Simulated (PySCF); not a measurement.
# C2H5NOSi: NMR shifts at several levels of theory

How much do the NMR shifts of C2H5NOSi (`C#C[Si@H](N)O`) depend on the level of theory, and what does each level cost?

The runs use PySCF 2.14.0, with density-fitted response routines of our own; the level of theory stands in each step. All values are computed, except where a source is named. Atoms are numbered from 0 throughout.

## 1. Starting geometry

10 atoms, charge 0, multiplicity 1; geometry from: GFN2-xTB. The atoms were then displaced at random by about 0.01 Å, so the start is not that level's minimum.

Bonds of the start (Å): C0–C1 1.22, C1–Si2 1.88, Si2–N3 1.70, Si2–O4 1.62, C0–H5 1.04, Si2–H6 1.47, N3–H7 1.01, N3–H8 0.99, O4–H9 0.96.

## 2. Optimising the geometry at PBE0-D3(BJ)/def2-SVP

What the job is given:

```
{"job": {"xc": "PBE0", "basis": "def2-SVP", "d3": "d3bj", "grid": 1, "shake": 0.01, "kind": "geom"}, "charge": 0, "multiplicity": 1}
C      2.364520     0.895250    -0.172710
C      1.203630     0.590530     0.045490
Si    -0.560940     0.048150     0.381150
N     -0.854080    -1.583570     0.000420
O     -1.570240     0.847340    -0.599540
H      3.332590     1.216790    -0.375680
H     -0.812850     0.269640     1.807760
H     -1.140460    -1.798220    -0.946380
H     -0.313090    -2.309200     0.406590
H     -1.598640     1.802340    -0.568160
```

The run is started by

```sh
> OMP_NUM_THREADS=1 python probes_run.py task.json out
```

The driver reads the jobs from task.json and runs them one after another.

Standard output:

```text
step   0  E = -498.08705622  max force = 0.033075
step   1  E = -498.09050011  max force = 0.016569
step   2  E = -498.09095064  max force = 0.002753
step   3  E = -498.09117241  max force = 0.003725
step   4  E = -498.09168183  max force = 0.007964
step   5  E = -498.09205173  max force = 0.008349
step   6  E = -498.09236220  max force = 0.003641
step   7  E = -498.09253923  max force = 0.002672
step   8  E = -498.09260705  max force = 0.002749
step   9  E = -498.09268843  max force = 0.001844
step  10  E = -498.09272266  max force = 0.000997
step  11  E = -498.09274323  max force = 0.000849
step  12  E = -498.09275370  max force = 0.000938
step  13  E = -498.09276359  max force = 0.000509
step  14  E = -498.09277537  max force = 0.000671
step  15  E = -498.09278900  max force = 0.001217
step  16  E = -498.09280901  max force = 0.001781
step  17  E = -498.09287124  max force = 0.002146
step  18  E = -498.09288903  max force = 0.000929
step  19  E = -498.09290028  max force = 0.000593
step  20  E = -498.09290810  max force = 0.000865
step  21  E = -498.09292609  max force = 0.000992
step  22  E = -498.09294032  max force = 0.000681
step  23  E = -498.09295021  max force = 0.000496
step  24  E = -498.09295997  max force = 0.000552
step  25  E = -498.09296695  max force = 0.000593
step  26  E = -498.09297360  max force = 0.000389
optimisation converged
```

It took 88 s on 1 thread of Arm Neoverse V1, shared host; peak memory 0.41 GiB.

Along the way:

```csv
step,energy from step 0 (eV),largest force component (eV/Å)
0,0.0000,1.7008
1,-0.0937,0.8520
2,-0.1060,0.1416
3,-0.1120,0.1915
4,-0.1259,0.4095
5,-0.1359,0.4293
6,-0.1444,0.1872
7,-0.1492,0.1374
8,-0.1510,0.1414
9,-0.1533,0.0948
10,-0.1542,0.0513
11,-0.1548,0.0437
12,-0.1550,0.0482
13,-0.1553,0.0262
14,-0.1556,0.0345
15,-0.1560,0.0626
16,-0.1565,0.0916
17,-0.1582,0.1104
18,-0.1587,0.0478
19,-0.1590,0.0305
20,-0.1592,0.0445
21,-0.1597,0.0510
22,-0.1601,0.0350
23,-0.1604,0.0255
24,-0.1606,0.0284
25,-0.1608,0.0305
26,-0.1610,0.0200
```

Distances of close pairs at the start and the end, largest changes first:

```csv
bond,before (Å),after (Å),change (Å)
Si2–O4,1.618,1.666,+0.048
C0–H5,1.040,1.076,+0.036
C1–Si2,1.876,1.845,-0.032
Si2–H6,1.466,1.487,+0.021
N3–H8,0.992,1.012,+0.020
O4–H9,0.956,0.962,+0.006
Si2–N3,1.701,1.706,+0.005
C0–C1,1.220,1.218,-0.002
```

The final coordinates are the input of the step that follows.

```csv
at the end point,value
point group (found at 0.08 Å tolerance),C1
"rotational constants (GHz, main isotopes)","6.235, 2.881, 2.178"
dipole moment (D),1.01
```

## 3. Nuclear shieldings: HF/pcSseg-2

What the job is given:

```
{"job": {"kind": "nmr", "xc": "HF", "basis": "pcSseg-2", "pop": false}, "charge": 0, "multiplicity": 1}
C      2.295419     0.938166    -0.380365
C      1.191622     0.541876    -0.052791
Si    -0.495682    -0.010984     0.446817
N     -0.797191    -1.614177    -0.053210
O     -1.541471     1.086334    -0.245257
H      3.275084     1.279794    -0.664781
H     -0.603737    -0.014970     1.929508
H     -0.815146    -1.895314    -1.025715
H     -1.321538    -2.244780     0.539511
H     -1.137780     1.915705    -0.518559
```

With the program's defaults for keys left out, this is: GIAO HF/pcSseg-2 NMR shielding, non-relativistic, gas phase.

Standard output:

```text
final grid: 83408 points
cycle   1  E = -496.9328431738  dE =  5.293e-01  |g| = 6.046e-01  |ddm| = 2.737e+00
cycle   2  E = -497.0037043067  dE = -7.086e-02  |g| = 3.296e-01  |ddm| = 8.823e-01
cycle   3  E = -497.0226532800  dE = -1.895e-02  |g| = 6.967e-02  |ddm| = 2.173e-01
cycle   4  E = -497.0240709510  dE = -1.418e-03  |g| = 1.238e-02  |ddm| = 1.356e-01
cycle   5  E = -497.0241220822  dE = -5.113e-05  |g| = 3.711e-03  |ddm| = 2.202e-02
cycle   6  E = -497.0241264286  dE = -4.346e-06  |g| = 1.498e-03  |ddm| = 5.222e-03
cycle   7  E = -497.0241272508  dE = -8.222e-07  |g| = 4.771e-04  |ddm| = 3.111e-03
cycle   8  E = -497.0241274396  dE = -1.889e-07  |g| = 2.872e-04  |ddm| = 7.183e-04
cycle   9  E = -497.0241275235  dE = -8.389e-08  |g| = 1.353e-04  |ddm| = 5.786e-04
cycle  10  E = -497.0241275565  dE = -3.302e-08  |g| = 6.303e-05  |ddm| = 2.812e-04
cycle  11  E = -497.0241275646  dE = -8.087e-09  |g| = 1.911e-05  |ddm| = 1.932e-04
cycle  12  E = -497.0241275651  dE = -4.711e-10  |g| = 5.086e-06  |ddm| = 5.636e-05
converged SCF energy = -497.0241275651

GIAO shielding tensors (ppm)
atom      isotropic    diamagn.    paramagn.     s11        s22        s33       span
  0 C       87.577     263.179    -175.601      3.131     11.506    248.095    244.964
  1 C      100.873     252.075    -151.201     -2.564      6.595    298.589    301.153
  2 Si     434.839     873.304    -438.465    395.225    445.160    464.133     68.908
  3 N      239.509     318.060     -78.551    218.053    232.723    267.752     49.699
  4 O      278.050     387.459    -109.409    236.687    280.475    316.989     80.301
  5 H       29.204      32.387      -3.184     24.285     24.305     39.021     14.735
  6 H       27.450      29.802      -2.352     24.545     25.195     32.610      8.064
  7 H       30.489      31.400      -0.911     23.944     26.320     41.204     17.261
  8 H       30.201      30.282      -0.081     23.839     25.417     41.347     17.508
  9 H       29.883      31.443      -1.560     21.893     25.229     42.526     20.633
```

Wall time 16 s (1 thread of Arm Neoverse V1, shared host); peak memory 0.93 GiB.

Shifts follow as δ = σ(reference) − σ, with reference shieldings (ppm) from runs at the same level and on the same kind of geometry: 1H TMS 31.68, 13C TMS 191.5, 29Si TMS 383.0, 15N NH3 260.7, 17O H2O 326.3. The references are single molecules in the gas phase, so shifts against H2O, NH3, PH3, H3PO4 or CFCl3 are not on the usual liquid scales and can be off by tens of ppm. Atoms listed in one row are averaged.

```csv
atoms,environment,σ (ppm),δ (ppm)
C0,terminal alkyne carbon,87.6,103.9
C1,alkyne carbon,100.9,90.6
H6,"hydrogen on a silicon bonded to C, N, O",27.45,4.23
H5,hydrogen on a terminal alkyne carbon,29.20,2.48
H9,hydrogen on an oxygen bonded to Si,29.88,1.80
"H7, H8",hydrogen on a nitrogen bonded to Si,30.35,1.34
Si2,"silicon bonded to C, N, O, H",434.8,-51.9
N3,"nitrogen bonded to Si, 2 H",239.5,21.2
O4,"oxygen bonded to Si, H",278.1,48.3
```

## 4. Shielding tensors: LDA/pcSseg-2

Same as in step 3 but for these lines:

```diff
@@ -1,2 +1,2 @@
-{"job": {"kind": "nmr", "xc": "HF", "basis": "pcSseg-2", "pop": false}, "charge": 0, "multiplicity": 1}
+{"job": {"kind": "nmr", "xc": "LDA", "basis": "pcSseg-2", "pop": false}, "charge": 0, "multiplicity": 1}
 C      2.295419     0.938166    -0.380365
```

Method: GIAO LDA/pcSseg-2 NMR shielding, non-relativistic, gas phase.

Standard output:

```text
coarse grid: 9048 points
cycle   1  E = -495.7450246415  dE =  5.031e-01  |g| = 1.054e+00  |ddm| = 2.936e+00
cycle   2  E = -494.8878434660  dE =  8.572e-01  |g| = 2.246e+00  |ddm| = 3.416e+00
cycle   3  E = -495.9182823706  dE = -1.030e+00  |g| = 3.958e-01  |ddm| = 2.768e+00
cycle   4  E = -495.9475851090  dE = -2.930e-02  |g| = 2.067e-01  |ddm| = 5.665e-01
cycle   5  E = -495.9518239427  dE = -4.239e-03  |g| = 1.614e-01  |ddm| = 2.152e-01
cycle   6  E = -495.9580955326  dE = -6.272e-03  |g| = 2.945e-02  |ddm| = 1.276e-01
cycle   7  E = -495.9582751105  dE = -1.796e-04  |g| = 1.189e-02  |ddm| = 2.955e-02
cycle   8  E = -495.9583046575  dE = -2.955e-05  |g| = 2.332e-03  |ddm| = 1.262e-02
cycle   9  E = -495.9583061264  dE = -1.469e-06  |g| = 4.908e-04  |ddm| = 3.290e-03
final grid: 83408 points
cycle  10  E = -495.9544548931  dE = -5.300e-05  |g| = 5.123e-03  |ddm| = 4.756e-02
cycle  11  E = -495.9544435303  dE =  1.136e-05  |g| = 9.203e-03  |ddm| = 9.944e-03
cycle  12  E = -495.9544590030  dE = -1.547e-05  |g| = 1.509e-03  |ddm| = 6.641e-03
cycle  13  E = -495.9544592556  dE = -2.525e-07  |g| = 1.006e-03  |ddm| = 1.953e-03
cycle  14  E = -495.9544594949  dE = -2.393e-07  |g| = 2.775e-04  |ddm| = 7.095e-04
cycle  15  E = -495.9544595140  dE = -1.910e-08  |g| = 6.554e-05  |ddm| = 3.269e-04
cycle  16  E = -495.9544595148  dE = -7.556e-10  |g| = 1.836e-05  |ddm| = 5.269e-05
converged SCF energy = -495.9544595148

GIAO shielding tensors (ppm)
atom      isotropic    diamagn.    paramagn.     s11        s22        s33       span
  0 C       78.022     261.177    -183.156     -8.603      2.340    240.329    248.931
  1 C       81.702     255.834    -174.132    -26.548    -16.152    287.808    314.356
  2 Si     353.506     876.283    -522.777    297.646    372.711    390.161     92.515
  3 N      219.754     316.836     -97.082    181.537    219.720    258.005     76.468
  4 O      245.844     386.285    -140.441    191.298    256.188    290.047     98.749
  5 H       28.817      31.964      -3.147     24.225     24.294     37.932     13.708
  6 H       25.499      28.696      -3.198     22.741     23.408     30.347      7.606
  7 H       29.582      30.557      -0.974     23.868     25.408     39.471     15.602
  8 H       29.218      29.643      -0.425     23.795     24.679     39.180     15.385
  9 H       29.219      31.349      -2.130     22.203     25.005     40.448     18.245
```

Run time: 30 s. Hardware: 1 thread of Arm Neoverse V1, shared host; peak memory 0.74 GiB.

Key values: δ C0 102.3, C1 98.6, Si2 -50.4, N3 46.9, H6 5.27, H5 1.95 ppm.

## 5. Nuclear shieldings: PBE/pcSseg-2

Same as in step 4 but for these lines:

```diff
@@ -1,2 +1,2 @@
-{"job": {"kind": "nmr", "xc": "LDA", "basis": "pcSseg-2", "pop": false}, "charge": 0, "multiplicity": 1}
+{"job": {"kind": "nmr", "xc": "PBE", "basis": "pcSseg-2", "pop": false}, "charge": 0, "multiplicity": 1}
 C      2.295419     0.938166    -0.380365
```

With the program's defaults for keys left out, this is: GIAO PBE/pcSseg-2 NMR shielding, non-relativistic, gas phase.

Standard output:

```text
coarse grid: 9048 points
cycle   1  E = -498.2050800018  dE =  5.178e-01  |g| = 1.045e+00  |ddm| = 2.514e+00
cycle   2  E = -497.4016514381  dE =  8.034e-01  |g| = 2.179e+00  |ddm| = 3.626e+00
cycle   3  E = -498.3795105703  dE = -9.779e-01  |g| = 3.790e-01  |ddm| = 3.027e+00
cycle   4  E = -498.4063787129  dE = -2.687e-02  |g| = 2.010e-01  |ddm| = 4.937e-01
cycle   5  E = -498.4104937084  dE = -4.115e-03  |g| = 1.554e-01  |ddm| = 2.063e-01
cycle   6  E = -498.4163534982  dE = -5.860e-03  |g| = 2.704e-02  |ddm| = 1.222e-01
cycle   7  E = -498.4165110387  dE = -1.575e-04  |g| = 1.048e-02  |ddm| = 2.624e-02
cycle   8  E = -498.4165344621  dE = -2.342e-05  |g| = 2.024e-03  |ddm| = 1.119e-02
cycle   9  E = -498.4165355997  dE = -1.138e-06  |g| = 3.853e-04  |ddm| = 2.953e-03
final grid: 83408 points
cycle  10  E = -498.4217246409  dE = -7.637e-05  |g| = 1.132e-02  |ddm| = 3.974e-02
cycle  11  E = -498.4216505617  dE =  7.408e-05  |g| = 2.198e-02  |ddm| = 3.123e-02
cycle  12  E = -498.4217503296  dE = -9.977e-05  |g| = 2.783e-03  |ddm| = 1.950e-02
cycle  13  E = -498.4217517672  dE = -1.438e-06  |g| = 1.013e-03  |ddm| = 3.130e-03
cycle  14  E = -498.4217518793  dE = -1.121e-07  |g| = 7.294e-04  |ddm| = 9.646e-04
cycle  15  E = -498.4217520153  dE = -1.359e-07  |g| = 1.182e-04  |ddm| = 5.187e-04
cycle  16  E = -498.4217520178  dE = -2.553e-09  |g| = 4.092e-05  |ddm| = 1.140e-04
cycle  17  E = -498.4217520182  dE = -3.417e-10  |g| = 1.146e-05  |ddm| = 3.996e-05
converged SCF energy = -498.4217520182

GIAO shielding tensors (ppm)
atom      isotropic    diamagn.    paramagn.     s11        s22        s33       span
  0 C       83.385     264.679    -181.294     -1.787      8.892    243.050    244.836
  1 C       87.443     259.637    -172.194    -17.972     -7.747    288.048    306.021
  2 Si     376.139     875.553    -499.414    323.385    393.605    411.427     88.043
  3 N      220.963     316.248     -95.285    187.308    217.817    257.765     70.457
  4 O      248.010     386.353    -138.343    196.461    256.015    291.552     95.091
  5 H       29.177      31.960      -2.783     24.525     24.600     38.407     13.883
  6 H       26.159      29.095      -2.935     23.414     24.051     31.012      7.598
  7 H       30.116      30.944      -0.829     24.404     26.105     39.838     15.433
  8 H       29.764      29.843      -0.078     24.314     25.392     39.588     15.274
  9 H       29.801      31.847      -2.046     22.839     25.718     40.846     18.007
```

Wall time 37 s (1 thread of Arm Neoverse V1, shared host); peak memory 0.86 GiB.

In short: δ C0 96.0, C1 91.9, Si2 -52.7, N3 40.1, H6 5.02, H5 2.00 ppm.

## 6. Nuclear shieldings: BLYP/pcSseg-2

Same as in step 5 but for these lines:

```diff
@@ -1,2 +1,2 @@
-{"job": {"kind": "nmr", "xc": "PBE", "basis": "pcSseg-2", "pop": false}, "charge": 0, "multiplicity": 1}
+{"job": {"kind": "nmr", "xc": "BLYP", "basis": "pcSseg-2", "pop": false}, "charge": 0, "multiplicity": 1}
 C      2.295419     0.938166    -0.380365
```

With the program's defaults for keys left out, this is: GIAO BLYP/pcSseg-2 NMR shielding, non-relativistic, gas phase.

Standard output:

```text
coarse grid: 9048 points
cycle   1  E = -498.5194284943  dE =  5.374e-01  |g| = 1.121e+00  |ddm| = 2.480e+00
cycle   2  E = -497.5397458779  dE =  9.797e-01  |g| = 2.380e+00  |ddm| = 4.362e+00
cycle   3  E = -498.7175037809  dE = -1.178e+00  |g| = 4.022e-01  |ddm| = 3.699e+00
cycle   4  E = -498.7465674005  dE = -2.906e-02  |g| = 2.218e-01  |ddm| = 5.552e-01
cycle   5  E = -498.7509451835  dE = -4.378e-03  |g| = 1.774e-01  |ddm| = 2.276e-01
cycle   6  E = -498.7585725519  dE = -7.627e-03  |g| = 3.100e-02  |ddm| = 1.370e-01
cycle   7  E = -498.7587829493  dE = -2.104e-04  |g| = 1.229e-02  |ddm| = 2.989e-02
cycle   8  E = -498.7588148526  dE = -3.190e-05  |g| = 2.231e-03  |ddm| = 1.313e-02
cycle   9  E = -498.7588162298  dE = -1.377e-06  |g| = 4.051e-04  |ddm| = 3.319e-03
final grid: 83408 points
cycle  10  E = -498.7676732342  dE = -6.496e-05  |g| = 7.099e-03  |ddm| = 3.807e-02
cycle  11  E = -498.7676508445  dE =  2.239e-05  |g| = 1.224e-02  |ddm| = 2.058e-02
cycle  12  E = -498.7676824395  dE = -3.159e-05  |g| = 2.587e-03  |ddm| = 1.274e-02
cycle  13  E = -498.7676835905  dE = -1.151e-06  |g| = 1.365e-03  |ddm| = 2.589e-03
cycle  14  E = -498.7676840287  dE = -4.382e-07  |g| = 3.988e-04  |ddm| = 9.916e-04
cycle  15  E = -498.7676840681  dE = -3.939e-08  |g| = 8.177e-05  |ddm| = 3.865e-04
cycle  16  E = -498.7676840691  dE = -1.059e-09  |g| = 3.642e-05  |ddm| = 8.366e-05
cycle  17  E = -498.7676840693  dE = -2.012e-10  |g| = 1.355e-05  |ddm| = 3.435e-05
converged SCF energy = -498.7676840693

GIAO shielding tensors (ppm)
atom      isotropic    diamagn.    paramagn.     s11        s22        s33       span
  0 C       82.092     262.269    -180.177     -3.911      6.647    243.540    247.451
  1 C       84.476     260.236    -175.760    -22.579    -12.144    288.151    310.730
  2 Si     369.844     874.631    -504.787    318.154    386.676    404.701     86.547
  3 N      217.978     314.915     -96.937    185.039    213.005    255.890     70.851
  4 O      245.379     386.296    -140.917    193.935    251.537    290.665     96.730
  5 H       29.382      32.377      -2.995     24.766     24.833     38.547     13.781
  6 H       26.480      29.174      -2.694     23.752     24.370     31.318      7.567
  7 H       30.353      31.165      -0.812     24.739     26.482     39.837     15.098
  8 H       30.001      30.094      -0.093     24.642     25.745     39.617     14.975
  9 H       29.997      32.046      -2.049     23.153     26.004     40.834     17.680
```

Wall time 37 s (1 thread of Arm Neoverse V1, shared host); peak memory 0.86 GiB.

Key values: δ C0 92.9, C1 90.5, Si2 -60.2, N3 39.6, H6 4.90, H5 1.99 ppm.

## 7. Shielding tensors: BP86/pcSseg-2

Same as in step 6 but for these lines:

```diff
@@ -1,2 +1,2 @@
-{"job": {"kind": "nmr", "xc": "BLYP", "basis": "pcSseg-2", "pop": false}, "charge": 0, "multiplicity": 1}
+{"job": {"kind": "nmr", "xc": "BP86", "basis": "pcSseg-2", "pop": false}, "charge": 0, "multiplicity": 1}
 C      2.295419     0.938166    -0.380365
```

Method: GIAO BP86/pcSseg-2 NMR shielding, non-relativistic, gas phase.

Standard output:

```text
coarse grid: 9048 points
cycle   1  E = -498.6294985524  dE =  5.192e-01  |g| = 1.049e+00  |ddm| = 2.508e+00
cycle   2  E = -497.8509362804  dE =  7.786e-01  |g| = 2.162e+00  |ddm| = 3.292e+00
cycle   3  E = -498.8054173261  dE = -9.545e-01  |g| = 3.741e-01  |ddm| = 2.652e+00
cycle   4  E = -498.8318314518  dE = -2.641e-02  |g| = 1.965e-01  |ddm| = 5.082e-01
cycle   5  E = -498.8358852699  dE = -4.054e-03  |g| = 1.508e-01  |ddm| = 2.064e-01
cycle   6  E = -498.8414246116  dE = -5.539e-03  |g| = 2.637e-02  |ddm| = 1.164e-01
cycle   7  E = -498.8415747297  dE = -1.501e-04  |g| = 1.042e-02  |ddm| = 2.667e-02
cycle   8  E = -498.8415976576  dE = -2.293e-05  |g| = 2.085e-03  |ddm| = 1.077e-02
cycle   9  E = -498.8415982873  dE = -6.297e-07  |g| = 4.067e-04  |ddm| = 2.949e-03
final grid: 83408 points
cycle  10  E = -498.8485450396  dE = -7.032e-05  |g| = 5.636e-03  |ddm| = 5.103e-02
cycle  11  E = -498.8485306299  dE =  1.441e-05  |g| = 9.813e-03  |ddm| = 1.323e-02
cycle  12  E = -498.8485506545  dE = -2.002e-05  |g| = 1.663e-03  |ddm| = 8.379e-03
cycle  13  E = -498.8485509917  dE = -3.372e-07  |g| = 1.096e-03  |ddm| = 1.970e-03
cycle  14  E = -498.8485511758  dE = -1.841e-07  |g| = 4.203e-04  |ddm| = 8.467e-04
cycle  15  E = -498.8485512201  dE = -4.424e-08  |g| = 8.071e-05  |ddm| = 3.482e-04
cycle  16  E = -498.8485512210  dE = -9.754e-10  |g| = 3.420e-05  |ddm| = 7.683e-05
cycle  17  E = -498.8485512213  dE = -2.342e-10  |g| = 7.742e-06  |ddm| = 3.484e-05
converged SCF energy = -498.8485512213

GIAO shielding tensors (ppm)
atom      isotropic    diamagn.    paramagn.     s11        s22        s33       span
  0 C       83.503     262.550    -179.046     -1.734      8.975    243.268    245.002
  1 C       88.034     258.620    -170.586    -17.129     -6.822    288.054    305.183
  2 Si     376.063     875.548    -499.485    323.586    393.454    411.149     87.563
  3 N      220.824     316.541     -95.717    187.687    217.920    256.866     69.178
  4 O      248.635     386.111    -137.476    197.365    256.838    291.701     94.336
  5 H       29.206      32.295      -3.089     24.553     24.626     38.439     13.886
  6 H       26.224      29.188      -2.964     23.473     24.118     31.080      7.607
  7 H       30.175      30.976      -0.801     24.469     26.220     39.836     15.367
  8 H       29.845      29.909      -0.064     24.405     25.512     39.618     15.213
  9 H       29.865      31.732      -1.867     22.896     25.800     40.899     18.003
```

It took 37 s on 1 thread of Arm Neoverse V1, shared host; peak memory 0.78 GiB.

This run: δ C0 95.7, C1 91.1, Si2 -54.0, N3 38.4, H6 5.01, H5 2.03 ppm.

## 8. Nuclear shieldings: OPBE/pcSseg-2

Same as in step 7 but for these lines:

```diff
@@ -1,2 +1,2 @@
-{"job": {"kind": "nmr", "xc": "BP86", "basis": "pcSseg-2", "pop": false}, "charge": 0, "multiplicity": 1}
+{"job": {"kind": "nmr", "xc": "OPBE", "basis": "pcSseg-2", "pop": false}, "charge": 0, "multiplicity": 1}
 C      2.295419     0.938166    -0.380365
```

Method: GIAO OPBE/pcSseg-2 NMR shielding, non-relativistic, gas phase.

Standard output:

```text
coarse grid: 9048 points
cycle   1  E = -498.4746825257  dE =  4.845e-01  |g| = 9.628e-01  |ddm| = 2.621e+00
cycle   2  E = -497.8737986776  dE =  6.009e-01  |g| = 1.904e+00  |ddm| = 3.680e+00
cycle   3  E = -498.6309012729  dE = -7.571e-01  |g| = 3.325e-01  |ddm| = 3.109e+00
cycle   4  E = -498.6509435617  dE = -2.004e-02  |g| = 1.937e-01  |ddm| = 3.976e-01
cycle   5  E = -498.6568405872  dE = -5.897e-03  |g| = 1.217e-01  |ddm| = 1.866e-01
cycle   6  E = -498.6604598130  dE = -3.619e-03  |g| = 2.087e-02  |ddm| = 1.137e-01
cycle   7  E = -498.6605533087  dE = -9.350e-05  |g| = 8.463e-03  |ddm| = 2.132e-02
cycle   8  E = -498.6605688988  dE = -1.559e-05  |g| = 1.804e-03  |ddm| = 1.022e-02
cycle   9  E = -498.6605698197  dE = -9.209e-07  |g| = 3.819e-04  |ddm| = 3.077e-03
final grid: 83408 points
cycle  10  E = -498.6593968615  dE = -2.263e-04  |g| = 1.600e-02  |ddm| = 1.216e-01
cycle  11  E = -498.6592641867  dE =  1.327e-04  |g| = 3.020e-02  |ddm| = 3.643e-02
cycle  12  E = -498.6594397327  dE = -1.755e-04  |g| = 2.844e-03  |ddm| = 2.525e-02
cycle  13  E = -498.6594407926  dE = -1.060e-06  |g| = 1.141e-03  |ddm| = 3.072e-03
cycle  14  E = -498.6594410251  dE = -2.325e-07  |g| = 6.655e-04  |ddm| = 1.165e-03
cycle  15  E = -498.6594411360  dE = -1.108e-07  |g| = 1.620e-04  |ddm| = 5.349e-04
cycle  16  E = -498.6594411420  dE = -5.993e-09  |g| = 4.466e-05  |ddm| = 1.648e-04
cycle  17  E = -498.6594411424  dE = -4.056e-10  |g| = 1.214e-05  |ddm| = 5.192e-05
converged SCF energy = -498.6594411424

GIAO shielding tensors (ppm)
atom      isotropic    diamagn.    paramagn.     s11        s22        s33       span
  0 C       90.800     270.951    -180.151      8.156     18.237    246.006    237.849
  1 C       96.006     260.865    -164.858     -4.617      4.760    287.876    292.493
  2 Si     402.045     876.870    -474.825    351.847    418.499    435.789     83.943
  3 N      227.792     317.577     -89.785    198.155    223.686    261.536     63.382
  4 O      257.972     387.331    -129.359    210.131    265.496    298.290     88.159
  5 H       29.199      31.437      -2.238     24.439     24.526     38.633     14.194
  6 H       26.282      29.422      -3.140     23.536     24.172     31.138      7.602
  7 H       30.170      30.947      -0.777     24.264     26.102     40.144     15.880
  8 H       29.827      29.556       0.271     24.154     25.434     39.893     15.738
  9 H       29.828      31.949      -2.121     22.618     25.674     41.191     18.573
```

Run time: 37 s. Hardware: 1 thread of Arm Neoverse V1, shared host; peak memory 0.78 GiB.

This run: δ C0 93.6, C1 88.4, Si2 -46.5, N3 35.0, H6 4.92, H5 2.00 ppm.

(Continued in part 2 of 2.)
